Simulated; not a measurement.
# LiB3: a trial structure relaxed

The task: take a trial cell of LiB3 to zero force and stress.

Computed with an electronic-structure code (DFT PBE, scalar-relativistic, plane waves, PAW, unless a step's input says otherwise).

### Step 1. Starting point

It takes space group P6/mmm (No. 191, hexagonal). Conventional cell: a = 6.119 Å, b = 6.119 Å, c = 2.789 Å, α = 90.00°, β = 90.00°, γ = 120.00°. Li (site symmetry -6m2) has 6 B at 2.06 Å as nearest neighbours. Around B (site symmetry mm2) lie 2 B at 2.01 Å and 2 Li at 2.06 Å.

As a file:

```cif
data_structure
_symmetry_space_group_name_H-M 'P6/mmm'
_symmetry_Int_Tables_number 191
_cell_length_a 6.1187
_cell_length_b 6.1187
_cell_length_c 2.7885
_cell_angle_alpha 90.000
_cell_angle_beta 90.000
_cell_angle_gamma 120.000
_cell_volume 90.41
loop_
_atom_site_label
_atom_site_type_symbol
_atom_site_symmetry_multiplicity
_atom_site_Wyckoff_symbol
_atom_site_fract_x
_atom_site_fract_y
_atom_site_fract_z
_atom_site_occupancy
Li1 Li 2 c 0.33333 0.66667 0.00000 1
B1 B 6 m 0.81000 0.19000 0.50000 1
```

A structure generator made this guess: 4-, 6-connected net, elements by coordination (P6/mmm, No. 191). Lengths come from tabulated atomic sizes and are only a guess.

### Step 2. Probe: one point on a coarse mesh

Input file input.yaml:

```yaml
crystal:
  lattice:
    - [6.11871992, 0.0, 0.0]
    - [-3.05935996, 5.29896689, 0.0]
    - [0.0, 0.0, 2.78850818]
  atoms:
    - { symbol: Li, position: [0.33333333, 0.66666667, 0.0] }
    - { symbol: Li, position: [0.66666667, 0.33333333, 0.0] }
    - { symbol: B, position: [0.8099998, 0.1900002, 0.5] }
    - { symbol: B, position: [0.8099998, 0.6199996, 0.5] }
    - { symbol: B, position: [0.3800004, 0.1900002, 0.5] }
    - { symbol: B, position: [0.1900002, 0.8099998, 0.5] }
    - { symbol: B, position: [0.1900002, 0.3800004, 0.5] }
    - { symbol: B, position: [0.6199996, 0.8099998, 0.5] }
basis:
  ecutwfc: 420
kpoints:
  mp_grid: { grid: [3, 3, 6] }
hamiltonian:
  xc: pbe
scf:
  occupations: { method: gaussian, width: 0.1 }
  lower_state_search: "off"
output:
  forces: true
  stress: true
  eigenvalues: true
```

Launch:

```console
> dft run input.yaml --threads 1 --pin off --max-ram 2560MiB --backend cpu --events-out ev --progress --plain --runs-dir out
```

Standard output, cut to the lines that bear on the results:

```text
Warning: RAYON_NUM_THREADS=1 ignored (pool sized by the plan → 1); use --threads N
[...]
Pseudopotentials: kind: paw
Pseudopotential: Li, paw, valence charge 3, recommended cutoff 420 eV (normal), Li.paw
Pseudopotential: B, paw, valence charge 3, recommended cutoff 420 eV (normal), B.paw
Functional definition: PBE
[...]
Crystal: 8 atoms, lattice volume = 90.412 Å³
Basis set: ecut = 420 eV, 1755 PW (Γ), exchange–correlation on 90×90×40 points (8 copies of the dense FFT grid, shifted against one another)
Bands: 20, of which v1, the nominal top of the filled ones, is band 12 counted from 1 (11 counted from 0)
Symmetry: 24 space group operations
Space group: P6/mmm (ITA 191), of the structure as read, at distance tolerance 4.5e-5 Å
k-points: 12 of 54
[...]
SCF iter   1: F=—  HF=-1331.561849 eV  |F-HF|=—  |Δ(HF+E_count)|=         —  Δρ=4.19e-3  dr2=1.90e-2  ethr=1.77e-3  ⟨swp⟩=5.2  Hψ=1106  notcnv=0  defer=1
[...]
SCF iter   6: F=-1331.557407 eV  HF=-1331.557407 eV  |F-HF|=5.12e-9  |Δ(HF+E_count)|=   1.21e-7  Δρ=1.13e-6  dr2=1.11e-9  ethr=4.17e-10  ⟨swp⟩=6.4  Hψ=941  notcnv=0
[...]
SCF converged after 6 iterations
Free energy (F): -1331.557407 eV
[...]
E sigma→0 (E₀):  -1331.554462 eV
Entropy (-TS):   -0.005890 eV (-0.736 meV/atom)
Fermi energy:    3.923926 eV
[...]
--- Forces (eV/Å), atoms counted from 1 ---
  atom   1  Li     0.00000000     0.00000000     0.00000000
  atom   2  Li    -0.00000000    -0.00000000     0.00000000
  atom   3  B      2.55049806    -1.47253074     0.00000000
  atom   4  B      0.00000000     2.94506148     0.00000000
  atom   5  B     -2.55049806    -1.47253074     0.00000000
  atom   6  B     -2.55049806     1.47253074     0.00000000
  atom   7  B      0.00000000    -2.94506148     0.00000000
  atom   8  B      2.55049806     1.47253074     0.00000000
[...]
--- Stress (GPa, compression-positive) ---
      -26.188376      -0.000000       0.000000
       -0.000000     -26.188376       0.000000
        0.000000       0.000000       6.189223
  P = ⅓ Tr σ = -15.3958 GPa (-153.958 kbar)
--- Band table (eV; the first three rows and the last of 12) ---
  k-point 0: bands = ["-40.7770", "-40.7746", "-6.1506", "-2.9380", "-2.9380", "-2.4433", "-2.4433", "-1.0464", "0.2180", "3.3379", "4.9490", "4.9490", "6.6171", "6.8952", "6.8952", "8.8506", "8.8506", "8.9908", "8.9908"]
[...]
```

It took 1.5 s on 1 thread of Arm Neoverse V1, shared host; peak memory 0.32 GiB.

Read-out: pressure -15.4 GPa, largest force 2.95 eV/Å, gap on this mesh none (metal). A cheap, loose relaxation comes first.

### Step 3. A loose first relaxation

input.yaml: that of step 2 with these lines changed.

```diff
@@ -27 +27,6 @@
   eigenvalues: true
+relax:
+  adjacent_minimum: "off"
+  f_tol: 0.04
+  max_steps: 70
+  cell: { stress_tol: 0.4 }
```

Launch:

```console
> dft run input.yaml --threads 1 --pin off --max-ram 2560MiB --backend cpu --events-out ev --progress --plain --runs-dir out
```

Standard output:

```text
Warning: RAYON_NUM_THREADS=1 ignored (pool sized by the plan → 1); use --threads N
Engine: dft, aarch64-unknown-linux-gnu
[... 4 set-up lines as earlier in the session ...]
  parameter kappa = 0.804
  parameter beta = 0.06672455060314922
  exchange = pbe_x(kappa = kappa, mu = beta*pi^2/3)
  correlation = pbe_c(beta = beta)
Crystal: 8 atoms, lattice volume = 90.412 Å³
Basis set: ecut = 420 eV, 1755 PW (Γ), exchange–correlation on 90×90×40 points (8 copies of the dense FFT grid, shifted against one another)
Bands: 20, of which v1, the nominal top of the filled ones, is band 12 counted from 1 (11 counted from 0)
[... 2 set-up lines as earlier in the session ...]
k-points: 12 of 54
Non-local potential: Li, projectors of the file, l = 0: 3, l = 1: 2, l = 2: 1
Non-local potential: B, projectors of the file, l = 0: 2, l = 1: 2, l = 2: 1
PAW form: soft (Blöchl's): semilocal exchange-correlation on the pseudo side does not see the compensation charge
PAW one-centre angular grid: Li, 110 points (default); XC on 64 Gauss nodes
PAW one-centre angular grid: B, 110 points (default); XC on 64 Gauss nodes
Initial density: superposition of atomic densities (neutral atoms: chi_scale 0, normalization atom), corrected by the library's trained network
Initial wavefunctions: pseudopotential atomic-orbital guess
Functional: x = pbe(κ = 0.804, μ = 0.2195149727645171), c = pbe(β = 0.06672455060314922)
SCF iter   1: F=—  HF=-1331.561849 eV  |F-HF|=—  |Δ(HF+E_count)|=         —  Δρ=4.19e-3  dr2=1.90e-2  ethr=1.77e-3  ⟨swp⟩=5.2  Hψ=1106  notcnv=0  defer=1
preconditioner: auto → none  [insulator: Δε(μ)=0.222 eV  Ē_g=6.830 eV  σ=0.100 eV  W_gap=0.56  n_scr=12 (ndim 8)  ℏωp=17.5 eV  f_vac=0.002  D(μ)=1.11/eV (n_scr^D=6)  ε∞_Penn≈7.5]
SCF iter   2: F=—  HF=-1331.557596 eV  |F-HF|=—  |Δ(HF+E_count)|=   4.25e-3  Δρ=1.73e-3  dr2=3.04e-3  ethr=7.91e-5  ⟨swp⟩=1.9  Hψ=405  notcnv=0  defer=1
SCF iter   3: F=—  HF=-1331.557604 eV  |F-HF|=—  |Δ(HF+E_count)|=   8.26e-6  Δρ=6.23e-4  dr2=9.40e-4  ethr=1.27e-5  ⟨swp⟩=2.0  Hψ=317  notcnv=0  defer=1
SCF iter   4: F=—  HF=-1331.557397 eV  |F-HF|=—  |Δ(HF+E_count)|=   2.08e-4  Δρ=1.47e-4  dr2=1.03e-5  ethr=3.92e-6  ⟨swp⟩=2.0  Hψ=294  notcnv=0  defer=1
SCF iter   5: F=—  HF=-1331.557407 eV  |F-HF|=—  |Δ(HF+E_count)|=   1.06e-5  Δρ=9.73e-6  dr2=1.62e-7  ethr=4.30e-8  ⟨swp⟩=2.0  Hψ=314  notcnv=0  defer=1
SCF iter   6: F=-1331.557407 eV  HF=-1331.557407 eV  |F-HF|=5.20e-9  |Δ(HF+E_count)|=   1.25e-7  Δρ=1.14e-6  dr2=1.13e-9  ethr=4.17e-10  ⟨swp⟩=7.4  Hψ=1038  notcnv=0
SCF 1 converged in 6 iterations: F = -1331.557407 eV  dr2 = 1.13e-9
relax step   1: F+E_penalty+E_count = -1331.55740748 eV  Δ(F+E_penalty+E_count) = +0.000e0 eV  max|allowed force component| = 2.945e0 eV/Å  Δτ_max = 0.0000 Å  P = -15.396 GPa  Ω = 90.412 Å³  (6 SCF iters, dr2 threshold 1.00e-7 eV, accepted)
Crystal: 8 atoms, lattice volume = 82.298 Å³
Basis set: ecut = 420 eV, 1629 PW (Γ), exchange–correlation on 90×90×40 points (8 copies of the dense FFT grid, shifted against one another)
Initial density: handed on by an earlier stage of this run
Initial wavefunctions: those handed on with the density
SCF iter   1: F=—  HF=-1335.155494 eV  |F-HF|=—  |Δ(HF+E_count)|=         —  Δρ=2.96e-2  dr2=9.86e-1  ethr=3.10e-3  ⟨swp⟩=7.1  Hψ=1209  notcnv=0  defer=1
preconditioner: auto → Kerker (q_TF=auto, 2.222 Å⁻¹)  [metal: Δε(μ)=0.045 eV  Ē_g=7.530 eV  σ=0.100 eV  W_gap=0.24  n_scr=12 (ndim 8)  ℏωp=18.3 eV  f_vac=0.000  D(μ)=1.12/eV (n_scr^D=6)]
SCF iter   2: F=—  HF=-1334.929322 eV  |F-HF|=—  |Δ(HF+E_count)|=   2.26e-1  Δρ=1.59e-2  dr2=2.96e-1  ethr=3.10e-3  ⟨swp⟩=1.5  Hψ=343  notcnv=0  defer=16
SCF iter   3: F=—  HF=-1334.833052 eV  |F-HF|=—  |Δ(HF+E_count)|=   9.63e-2  Δρ=1.51e-3  dr2=2.09e-3  ethr=1.23e-3  ⟨swp⟩=2.1  Hψ=365  notcnv=0  defer=25
SCF iter   4: F=—  HF=-1334.833311 eV  |F-HF|=—  |Δ(HF+E_count)|=   2.59e-4  Δρ=4.11e-4  dr2=2.32e-4  ethr=8.70e-6  ⟨swp⟩=2.6  Hψ=376  notcnv=0  defer=25
SCF iter   5: F=—  HF=-1334.833353 eV  |F-HF|=—  |Δ(HF+E_count)|=   4.11e-5  Δρ=9.18e-5  dr2=1.01e-5  ethr=9.68e-7  ⟨swp⟩=2.1  Hψ=350  notcnv=0  defer=25
SCF iter   6: F=—  HF=-1334.833359 eV  |F-HF|=—  |Δ(HF+E_count)|=   6.06e-6  Δρ=2.27e-5  dr2=9.67e-7  ethr=3.33e-9  ⟨swp⟩=9.6  Hψ=1220  notcnv=0
SCF iter   7: F=-1334.833359 eV  HF=-1334.833359 eV  |F-HF|=7.00e-9  |Δ(HF+E_count)|=   8.34e-7  Δρ=7.08e-6  dr2=1.17e-7  ethr=3.33e-9  ⟨swp⟩=4.7  Hψ=841  notcnv=0
SCF 2 converged in 7 iterations: F = -1334.833359 eV  dr2 = 1.17e-7
relax step   2: F+E_penalty+E_count = -1334.83335941 eV  Δ(F+E_penalty+E_count) = -3.276e0 eV  max|allowed force component| = 2.508e0 eV/Å  Δτ_max = 0.1254 Å  P = -9.302 GPa  Ω = 82.298 Å³  energy of the carried Pulay correction = +6.023e-3 eV  (7 SCF iters, dr2 threshold 8.00e-7 eV, accepted)
Crystal: 8 atoms, lattice volume = 76.688 Å³
Basis set: ecut = 420 eV, 1533 PW (Γ), exchange–correlation on 90×90×40 points (8 copies of the dense FFT grid, shifted against one another)
SCF iter   1: F=—  HF=-1336.738009 eV  |F-HF|=—  |Δ(HF+E_count)|=         —  Δρ=5.35e-2  dr2=3.45e0  ethr=3.10e-3  ⟨swp⟩=6.8  Hψ=1306  notcnv=0  defer=2
preconditioner: auto → none  [metal: Δε(μ)=0.133 eV  Ē_g=8.569 eV  σ=0.100 eV  W_gap=0.50  n_scr=8 (ndim 8)  ℏωp=19.0 eV  f_vac=0.000  D(μ)=2.14/eV (n_scr^D=8)]
SCF iter   2: F=—  HF=-1335.844867 eV  |F-HF|=—  |Δ(HF+E_count)|=   8.93e-1  Δρ=1.51e-2  dr2=3.29e-1  ethr=3.10e-3  ⟨swp⟩=3.0  Hψ=520  notcnv=0  defer=29
SCF iter   3: F=—  HF=-1335.744282 eV  |F-HF|=—  |Δ(HF+E_count)|=   1.01e-1  Δρ=8.10e-3  dr2=4.18e-2  ethr=1.37e-3  ⟨swp⟩=2.1  Hψ=389  notcnv=0  defer=29
SCF iter   4: F=—  HF=-1335.734202 eV  |F-HF|=—  |Δ(HF+E_count)|=   1.01e-2  Δρ=2.62e-3  dr2=4.50e-3  ethr=1.74e-4  ⟨swp⟩=1.8  Hψ=329  notcnv=0  defer=29
SCF iter   5: F=—  HF=-1335.733266 eV  |F-HF|=—  |Δ(HF+E_count)|=   9.36e-4  Δρ=4.25e-4  dr2=1.14e-4  ethr=1.88e-5  ⟨swp⟩=2.4  Hψ=333  notcnv=0  defer=29
SCF iter   6: F=—  HF=-1335.733226 eV  |F-HF|=—  |Δ(HF+E_count)|=   3.98e-5  Δρ=3.21e-5  dr2=7.09e-7  ethr=3.33e-9  ⟨swp⟩=9.0  Hψ=1541  notcnv=0
SCF iter   7: F=-1335.733226 eV  HF=-1335.733226 eV  |F-HF|=6.04e-10  |Δ(HF+E_count)|=   1.81e-8  Δρ=1.55e-6  dr2=1.93e-9  ethr=2.95e-9  ⟨swp⟩=3.1  Hψ=887  notcnv=0
SCF 3 converged in 7 iterations: F = -1335.733226 eV  dr2 = 1.93e-9
relax step   3: F+E_penalty+E_count = -1335.73322598 eV  Δ(F+E_penalty+E_count) = -8.999e-1 eV  max|allowed force component| = 2.003e0 eV/Å  Δτ_max = 0.1952 Å  P = +17.462 GPa  Ω = 76.688 Å³  energy of the carried Pulay correction = +1.053e-2 eV  (7 SCF iters, dr2 threshold 8.00e-7 eV, accepted)
[... from here on, the SCF cycles and remarks between the steps are left out ...]
relax step   4: F+E_penalty+E_count = -1336.35278506 eV  Δ(F+E_penalty+E_count) = -6.196e-1 eV  max|allowed force component| = 3.688e-1 eV/Å  Δτ_max = 0.0746 Å  P = -2.360 GPa  Ω = 84.926 Å³  energy of the carried Pulay correction = +4.011e-3 eV  (7 SCF iters, dr2 threshold 8.00e-7 eV, accepted)
relax step   5: F+E_penalty+E_count = -1336.54275463 eV  Δ(F+E_penalty+E_count) = -1.900e-1 eV  max|allowed force component| = 1.010e-1 eV/Å  Δτ_max = 0.0176 Å  P = -1.154 GPa  Ω = 85.407 Å³  energy of the carried Pulay correction = +3.649e-3 eV  (6 SCF iters, dr2 threshold 8.00e-7 eV, accepted)
relax step   6: F+E_penalty+E_count = -1336.95846664 eV  Δ(F+E_penalty+E_count) = -4.157e-1 eV  max|allowed force component| = 5.199e-1 eV/Å  Δτ_max = 0.0435 Å  P = -1.237 GPa  Ω = 84.702 Å³  energy of the carried Pulay correction = +4.180e-3 eV  (6 SCF iters, dr2 threshold 8.00e-7 eV, accepted)
relax step   7: F+E_penalty+E_count = -1337.68482666 eV  Δ(F+E_penalty+E_count) = -7.264e-1 eV  max|allowed force component| = 8.685e-1 eV/Å  Δτ_max = 0.0604 Å  P = -0.515 GPa  Ω = 82.747 Å³  energy of the carried Pulay correction = +5.674e-3 eV  (6 SCF iters, dr2 threshold 8.00e-7 eV, accepted)
relax step   8: F+E_penalty+E_count = -1338.84239278 eV  Δ(F+E_penalty+E_count) = -1.158e0 eV  max|allowed force component| = 1.271e0 eV/Å  Δτ_max = 0.0918 Å  P = +1.387 GPa  Ω = 78.460 Å³  energy of the carried Pulay correction = +9.074e-3 eV  (6 SCF iters, dr2 threshold 8.00e-7 eV, accepted)
relax step   9: F+E_penalty+E_count = -1340.17832273 eV  Δ(F+E_penalty+E_count) = -1.336e0 eV  max|allowed force component| = 1.675e0 eV/Å  Δτ_max = 0.1052 Å  P = +3.680 GPa  Ω = 74.067 Å³  energy of the carried Pulay correction = +1.274e-2 eV  (6 SCF iters, dr2 threshold 8.00e-7 eV, accepted)
relax step  10: F+E_penalty+E_count = -1340.91364551 eV  Δ(F+E_penalty+E_count) = -7.353e-1 eV  max|allowed force component| = 7.079e-1 eV/Å  Δτ_max = 0.0614 Å  P = +5.208 GPa  Ω = 73.785 Å³  energy of the carried Pulay correction = +1.298e-2 eV  (6 SCF iters, dr2 threshold 8.00e-7 eV, accepted)
relax step  11: F+E_penalty+E_count = -1341.16306060 eV  Δ(F+E_penalty+E_count) = -2.494e-1 eV  max|allowed force component| = 1.047e-1 eV/Å  Δτ_max = 0.0315 Å  P = +2.822 GPa  Ω = 75.791 Å³  energy of the carried Pulay correction = +1.128e-2 eV  (6 SCF iters, dr2 threshold 8.00e-7 eV, accepted)
relax step  12: F+E_penalty+E_count = -1341.23018912 eV  Δ(F+E_penalty+E_count) = -6.713e-2 eV  max|allowed force component| = 5.403e-2 eV/Å  Δτ_max = 0.0070 Å  P = -0.312 GPa  Ω = 78.530 Å³  energy of the carried Pulay correction = +9.017e-3 eV  (5 SCF iters, dr2 threshold 8.00e-7 eV, accepted)
relax step  13: F+E_penalty+E_count = -1341.23201393 eV  Δ(F+E_penalty+E_count) = -1.825e-3 eV  max|allowed force component| = 2.509e-3 eV/Å  Δτ_max = 0.0042 Å  P = -0.163 GPa  Ω = 78.413 Å³  energy of the carried Pulay correction = +9.112e-3 eV  (4 SCF iters, dr2 threshold 8.00e-7 eV, accepted)
relax step  14: F+E_penalty+E_count = -1341.59987917 eV  Δ(F+E_penalty+E_count) = -3.679e-1 eV  max|allowed force component| = 7.505e-2 eV/Å  Δτ_max = 0.0000 Å  P = +1.870 GPa  Ω = 78.413 Å³  stress off target by 7.31e0 GPa  SCF on the basis re-selected at this cell (its energy is not comparable with the rows above)  (6 SCF iters)
relax step  15: F+E_penalty+E_count = -1341.67437358 eV  Δ(F+E_penalty+E_count) = -7.449e-2 eV  max|allowed force component| = 2.052e-2 eV/Å  Δτ_max = 0.0121 Å  P = +1.091 GPa  Ω = 80.087 Å³  energy of the carried Pulay correction = -1.774e-3 eV  (6 SCF iters, dr2 threshold 8.00e-7 eV, accepted)
relax step  16: F+E_penalty+E_count = -1341.66534532 eV  Δ(F+E_penalty+E_count) = +9.028e-3 eV  max|allowed force component| = 3.057e-2 eV/Å  Δτ_max = 0.0005 Å  P = -1.755 GPa  Ω = 83.619 Å³  energy of the carried Pulay correction = -5.713e-3 eV  (5 SCF iters, dr2 threshold 8.00e-7 eV, rejected (line search))
relax step  17: F+E_penalty+E_count = -1341.68196375 eV  Δ(F+E_penalty+E_count) = -7.590e-3 eV  max|allowed force component| = 1.266e-2 eV/Å  Δτ_max = 0.0009 Å  P = +0.145 GPa  Ω = 81.422 Å³  energy of the carried Pulay correction = -3.266e-3 eV  (7 SCF iters, accepted)
iter 1 solved again at ethr=7.52e-8 eV; its pass at ethr=3.10e-3 eV (dr2=1.81e-5 eV) is discarded
SCF iter   1: F=—  HF=-1341.686720 eV  |F-HF|=—  |Δ(HF+E_count)|=         —  Δρ=1.53e-4  dr2=1.58e-6  ethr=7.52e-8  ⟨swp⟩=3.2  Hψ=1881  notcnv=0
preconditioner: auto → LDOS  [insulator: Δε(μ)=0.139 eV  Ē_g=9.896 eV  σ=0.100 eV  W_gap=0.52  n_scr=20 (ndim 8)  ℏωp=18.4 eV  f_vac=0.010  D(μ)=5.00/eV (n_scr^D=58)  ε∞_Penn≈4.5  β→1.0]
SCF iter   2: F=—  HF=-1341.686848 eV  |F-HF|=—  |Δ(HF+E_count)|=   1.28e-4  Δρ=8.84e-6  dr2=3.30e-8  ethr=6.60e-9  ⟨swp⟩=2.0  Hψ=385  notcnv=0
SCF iter   3: F=-1341.686848 eV  HF=-1341.686848 eV  |F-HF|=1.57e-10  |Δ(HF+E_count)|=   5.96e-8  Δρ=2.38e-6  dr2=3.07e-9  ethr=2.13e-11  ⟨swp⟩=7.6  Hψ=1111  notcnv=0
SCF 18 converged in 3 iterations: F = -1341.686848 eV  dr2 = 3.07e-9
relax step  18: F+E_penalty+E_count = -1341.68684840 eV  Δ(F+E_penalty+E_count) = -4.885e-3 eV  max|allowed force component| = 1.325e-2 eV/Å  Δτ_max = 0.0000 Å  P = +0.210 GPa  Ω = 81.422 Å³  stress off target by 2.51e-1 GPa  SCF on the basis re-selected at this cell (its energy is not comparable with the rows above)  (3 SCF iters)
basis re-selected at this cell: Δ(F+E_penalty+E_count) = -4.885e-3 eV, ΔP = +0.065 GPa vs the last step (what re-selecting the basis moved, of the pressure what is left beyond the Pulay correction that the steps carried, after the strain that the cell walked since its last selection, with what the two solves' SCF thresholds leave and, on support functions, any second-order correction that the steps lacked; it is no measure of the basis error at this ecutwfc). This SCF's stress stands 2.51e-1 GPa from its target on what of the cell is left free (relax.cell.stress_tol is 4.00e-1 GPa) and its largest allowed force component is 1.33e-2 eV/Å (relax.f_tol is 4.00e-2 eV/Å): within both
SCF converged after 3 iterations
Free energy (F): -1341.686848 eV
Harris-Foulkes:  -1341.686848 eV  (|F-HF|=1.57e-10)
Internal energy: -1341.661853 eV  (E = F + TS)
E sigma→0 (E₀):  -1341.674351 eV
Entropy (-TS):   -0.024995 eV (-3.124 meV/atom)
Fermi energy:    6.053008 eV
--- Per-component energies (eV) ---
  E_band       = -172.189265
  E_kinetic    = 332.160236
  E_local      = -567.434095  (includes V_loc(G=0)·N_el)
  E_nonlocal   = 5.388024
  E_hartree    = 176.373990
  E_xc         = -212.005028
  E_vxc        = -253.403679  (∫ρ·V_xc dr)
  E_paw        = -513.772596  (= ΣΔE_a)
  E_vpaw       = -41.648010  (= ΣTr[D̂ρ^β])
  E_aug_tail   = 0.000026  (compensation charges beyond the density's cutoff)
  E_ewald      = -562.372409
  E_smearing   = -0.024995  (= −TS)
  E_closure    = 0.000000  (closes the sum)
  Σ components = -1341.686848   (vs F -1341.686848, Δ=0.00e0)
--- Forces (eV/Å), atoms counted from 1 ---
  atom   1  Li    -0.00000000    -0.00000000     0.00000000
  atom   2  Li    -0.00000000     0.00000000     0.00000000
  atom   3  B     -0.01147603     0.00662569     0.00000000
  atom   4  B      0.00000000    -0.01325138     0.00000000
  atom   5  B      0.01147603     0.00662569     0.00000000
  atom   6  B      0.01147603    -0.00662569     0.00000000
  atom   7  B     -0.00000000     0.01325138     0.00000000
  atom   8  B     -0.01147603    -0.00662569     0.00000000
  max |Σ_I F_I| component: 1.91e-17 eV/Å
--- Stress (GPa, compression-positive) ---
        0.189563      -0.000000       0.000000
       -0.000000       0.189563       0.000000
        0.000000       0.000000       0.250510
  P = ⅓ Tr σ = 0.2099 GPa (2.099 kbar)
--- Band table (eV; the first three rows and the last of 12) ---
  k-point 0: bands = ["-41.1739", "-41.1409", "-8.1820", "-2.5964", "-2.5407", "-2.5407", "-0.4565", "-0.0054", "0.2869", "0.2869", "6.2735", "7.0945", "7.9191", "7.9191", "8.0557", "8.9348", "8.9348", "10.6424", "10.6424", "11.0575"]
  k-point 1: bands = ["-41.1739", "-41.1408", "-8.1704", "-2.6255", "-2.5062", "-2.5062", "-0.5059", "-0.1430", "0.3325", "0.3325", "6.3853", "7.4928", "7.4928", "7.7312", "7.8943", "7.8943", "8.0608", "11.3893", "11.3893", "12.1221"]
  k-point 2: bands = ["-41.1738", "-41.1408", "-8.1469", "-2.6826", "-2.4349", "-2.4349", "-0.6649", "-0.3198", "0.4287", "0.4287", "6.6132", "6.8324", "6.8324", "6.8566", "6.8566", "8.0714", "9.3780", "11.8088", "11.8088", "13.7268"]
  k-point 11: bands = ["-41.1572", "-41.1572", "-6.5084", "-6.5084", "-4.1192", "0.1308", "0.9475", "0.9475", "1.4953", "1.4953", "2.6483", "4.8923", "4.8923", "8.8447", "8.8447", "10.2602", "10.2602", "11.7217", "12.2764", "12.9827"]
--- Relaxed structure (16 steps of the walk, 15 accepted, 2 SCFs on fresh bases) ---
  F+E_penalty+E_count = -1341.68684840 eV   max|allowed force component| = 1.325e-2 eV/Å   (the final SCF, on the basis selected at the relaxed cell)
  cell:  # Å, volume = 81.4218 Å³
    - [4.697059892835801, 3.2836048880008494e-34, 0.0]
    - [-2.3485299464179006, 4.067773190292817, 0.0]
    - [0.0, 0.0, 4.261452399477084]
  atoms:
    - { symbol: Li, position: [0.3333333333333334, 0.6666666666666667, 0.0] }
    - { symbol: Li, position: [0.6666666666666666, 0.33333333333333337, 0.0] }
    - { symbol: B, position: [0.7922687210878867, 0.20773127891211318, 0.5] }
    - { symbol: B, position: [0.7922687210878868, 0.5845374421757734, 0.5] }
    - { symbol: B, position: [0.4154625578242264, 0.20773127891211318, 0.5] }
    - { symbol: B, position: [0.20773127891211304, 0.7922687210878866, 0.5] }
    - { symbol: B, position: [0.20773127891211324, 0.4154625578242265, 0.5] }
    - { symbol: B, position: [0.5845374421757734, 0.7922687210878866, 0.5] }
```

It took 33 s on 1 thread of Arm Neoverse V1, shared host; peak memory 0.34 GiB.

The steps of the relaxation:

```csv
step,E - E(step 1) (eV/cell),largest force component (eV/Å),pressure (GPa),volume (Å³)
1,0.0000,2.9451,-15.40,90.41
2,-3.2760,2.5082,-9.30,82.30
3,-4.1758,2.0030,17.46,76.69
4,-4.7954,0.3688,-2.36,84.93
5,-4.9853,0.1010,-1.15,85.41
6,-5.4011,0.5199,-1.24,84.70
7,-6.1274,0.8685,-0.52,82.75
8,-7.2850,1.2709,1.39,78.46
9,-8.6209,1.6749,3.68,74.07
10,-9.3562,0.7079,5.21,73.78
11,-9.6057,0.1047,2.82,75.79
12,-9.6728,0.0540,-0.31,78.53
13,-9.6746,0.0025,-0.16,78.41
14,-10.0425,0.0750,1.87,78.41
15,-10.1170,0.0205,1.09,80.09
16,-10.1079,0.0306,-1.75,83.62
17,-10.1246,0.0127,0.15,81.42
18,-10.1294,0.0133,0.21,81.42
```

Step 1 is the start. Steps 14, 18 each repeat the geometry before them on a plane-wave basis chosen anew, so the energy can jump there without any move. Step 16 was tried and not accepted.

|  | before | after | change |
| --- | --- | --- | --- |
| a (Å) | 6.119 | 4.697 | -23.2 % |
| b (Å) | 6.119 | 4.697 | -23.2 % |
| c (Å) | 2.789 | 4.261 | +52.8 % |
| volume (Å³/atom) | 11.30 | 10.18 | -9.9 % |
| shortest distance (Å) | 2.014 | 1.690 | -16.1 % |
| space group (0.01 Å) | P6/mmm | P6/mmm | same |

Forces and stress were held to the start's 24 operations: a distortion of lower symmetry was not tested.

[end of part 1 of 2]
